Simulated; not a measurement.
This script for a single point in a Gaussian basis of C2H4AlClO, SMILES [Cl][Al]1[CH2]C[O]1 with the Python package of the program (0.2.0) holds a mistake.

`energy_c2h4alclo.py`:
```python
from pathlib import Path

import dft as az
import numpy as np
import pandas as pd

geometry_ang = [
    ("Cl", (0.5911, -1.8431, -2.9005)),
    ("Al", (0.3297, -0.1439, -1.466)),
    ("C", (0.6392, -0.1102, 0.4407)),
    ("C", (-0.6254, 0.5274, 0.6231)),
    ("O", (-1.1332, 0.6746, -0.7176)),
    ("H", (0.7454, -1.1051, 0.9107)),
    ("H", (1.5226, 0.577, 0.7467)),
    ("H", (-1.3521, -0.143, 1.1688)),
    ("H", (-0.629, 1.52, 1.1771)),
]
molecule = az.Crystal.molecule()
for symbol, xyz in geometry_ang:
    molecule = molecule.atom(symbol, xyz)

setup = (
    molecule.calculation()
    .basis(gaussian="cc-pVDZ")
    .functional("pbe0", dispersion="d4")
    .spin("collinear", total=2)
    .forces()
    .orbitals()
)
done = setup.run(runs_dir="c2h4alclo_runs")
data = done.report

print(f"E = {data['free_energy_ev']:.6f} eV = {data['free_energy_ev'] / 27.211386246:.7f} Ha")
print("converged:", data["converged"], " doubts:", data["published_state_doubts"] or "none")

field = data["mean_field"]
print("<S^2> =", round(abs(field["state"]["spin_squared"]), 4), " all-electron relativity setting:", field["relativity"])
print("passes:", field["passes"])
if "symmetry" in field:
    print("occupied orbitals by irrep:", field["symmetry"]["occupied"])

symbols = [site.symbol for site in molecule.cartesian_sites]
print("forces (eV/A)")
for symbol, f in zip(symbols, data["forces_ev_ang"]):
    print(f"  {symbol:2s} {f[0]:9.4f} {f[1]:9.4f} {f[2]:9.4f}")

charges = data["charge_distribution"]
table = pd.DataFrame({"atom": symbols, "mulliken": charges["mulliken_charges_e"], "lowdin": charges["lowdin_charges_e"]})
print(table.round(3).to_string())
print("dipole (e A):", np.round(charges["dipole_moment_e_ang"], 4) + 0.0)

lines = Path(data["orbitals_path"]).read_text().splitlines()
field_of = lambda key: [line.split("=")[1].strip() for line in lines if line.startswith(key)]
orbitals = [(27.211386 * float(e), s, float(n)) for e, s, n in zip(field_of("Ene="), field_of("Spin="), field_of("Occup="))]
homo = max(e for e, _, n in orbitals if n > 0.5)
lumo = min(e for e, _, n in orbitals if n < 0.5)
for e, spin, n in sorted(orbitals):
    if homo - 15 < e < lumo + 5:
        print(f"{spin:6s} {e:10.3f} eV  occupation {n:.0f}")
```

```console
$ python energy_c2h4alclo.py
E = -23292.529443 eV = -855.9846688 Ha
converged: True  doubts: none
<S^2> = 2.0077  all-electron relativity setting: none
passes: {'evaluations': 36, 'products': 81}
occupied orbitals by irrep: [{'A': 28}, {'A': 26}]
forces (eV/A)
  Cl   -0.3595    0.0715    0.8642
  Al    1.3848    0.2433   -5.1329
  C     2.8895    0.3169    3.6592
  C    -3.9305    0.9815    2.7652
  O     0.6227   -0.2974    0.5571
  H    -0.0823   -0.0671   -0.4851
  H    -1.0058   -1.0317   -1.3262
  H     0.3595    0.5915   -0.1996
  H     0.1216   -0.8084   -0.7021
  atom  mulliken  lowdin
0   Cl    -0.291   0.095
1   Al     0.272  -0.505
2    C    -0.197   0.024
3    C     0.152  -0.077
4    O    -0.320   0.242
5    H     0.104   0.062
6    H     0.135   0.093
7    H     0.068   0.029
8    H     0.077   0.036
dipole (e A): [-0.0634  0.1628  1.1271]
Alpha     -18.065 eV  occupation 1
Beta      -17.663 eV  occupation 1
Alpha     -15.036 eV  occupation 1
Alpha     -14.690 eV  occupation 1
Beta      -14.528 eV  occupation 1
Beta      -13.982 eV  occupation 1
Alpha     -13.320 eV  occupation 1
Beta      -12.897 eV  occupation 1
Alpha     -11.793 eV  occupation 1
Alpha     -11.485 eV  occupation 1
Beta      -11.407 eV  occupation 1
Beta      -10.773 eV  occupation 1
Alpha     -10.569 eV  occupation 1
Alpha      -9.725 eV  occupation 1
Alpha      -9.341 eV  occupation 1
Beta       -9.324 eV  occupation 1
Beta       -8.885 eV  occupation 1
Alpha      -8.592 eV  occupation 1
Alpha      -8.547 eV  occupation 1
Beta       -8.443 eV  occupation 1
Beta       -8.409 eV  occupation 1
Beta       -6.036 eV  occupation 0
Alpha      -4.287 eV  occupation 1
```

The script ran to its end, but the result can't be trusted. Why?

The fault: the spin state is higher than the ground state's. The change:

```diff
--- before
+++ after
@@ -25,3 +25,2 @@
     .functional("pbe0", dispersion="d4")
-    .spin("collinear", total=2)
     .forces()
```

With that change:

```console
$ python energy_c2h4alclo.py
E = -23295.651884 eV = -856.0994164 Ha
converged: True  doubts: none
<S^2> = 0.0  all-electron relativity setting: none
passes: {'evaluations': 17, 'products': 13}
occupied orbitals by irrep: [{'A': 27}, {'A': 27}]
forces (eV/A)
  Cl   -0.1337    1.4477    0.6356
  Al   -1.6090   -1.2006    0.1568
  C     5.2465   -0.2949    1.4961
  C    -3.3292    1.1946    0.1844
  O     0.0249    0.2142   -1.3135
  H     0.2697    0.1855   -0.0952
  H    -1.0383   -1.2410   -0.1937
  H     0.4340    0.4361   -0.2277
  H     0.1352   -0.7416   -0.6429
  atom  mulliken  lowdin
0   Cl    -0.272   0.135
1   Al     0.598  -0.209
2    C    -0.262  -0.080
3    C     0.166  -0.093
4    O    -0.467   0.090
5    H     0.068   0.048
6    H     0.069   0.062
7    H     0.055   0.026
8    H     0.044   0.019
dipole (e A): [0.4013 0.2413 0.1648]
Alpha     -20.856 eV  occupation 2
Alpha     -16.556 eV  occupation 2
Alpha     -13.298 eV  occupation 2
Alpha     -12.935 eV  occupation 2
Alpha     -11.663 eV  occupation 2
Alpha     -11.243 eV  occupation 2
Alpha     -10.146 eV  occupation 2
Alpha      -9.329 eV  occupation 2
Alpha      -9.281 eV  occupation 2
Alpha      -8.963 eV  occupation 2
Alpha      -7.577 eV  occupation 2
Alpha      -7.432 eV  occupation 2
Alpha      -2.644 eV  occupation 0
Alpha       0.256 eV  occupation 0
Alpha       0.930 eV  occupation 0
Alpha       1.652 eV  occupation 0
Alpha       2.298 eV  occupation 0
```

Total energies depend on the basis set; only differences at equal settings carry meaning. The geometry is a force-field or estimated start, not a minimum of this method, and the basis set is short of its limit. The Löwdin charges here are taken after orthogonalising the functions within each atom; they differ from plain Löwdin charges, and their signs can be unphysical. Alpha marks a spatial orbital of a restricted run, filled by both spins. Levels such as HOMO and LUMO are orbital energies: with these approximate functionals they aren't the ionisation energy and electron affinity, and their gap isn't the fundamental gap. Hardware and time: 5.8 s on 1 thread of Arm Neoverse V1, on a shared host, peak memory 0.31 GiB.
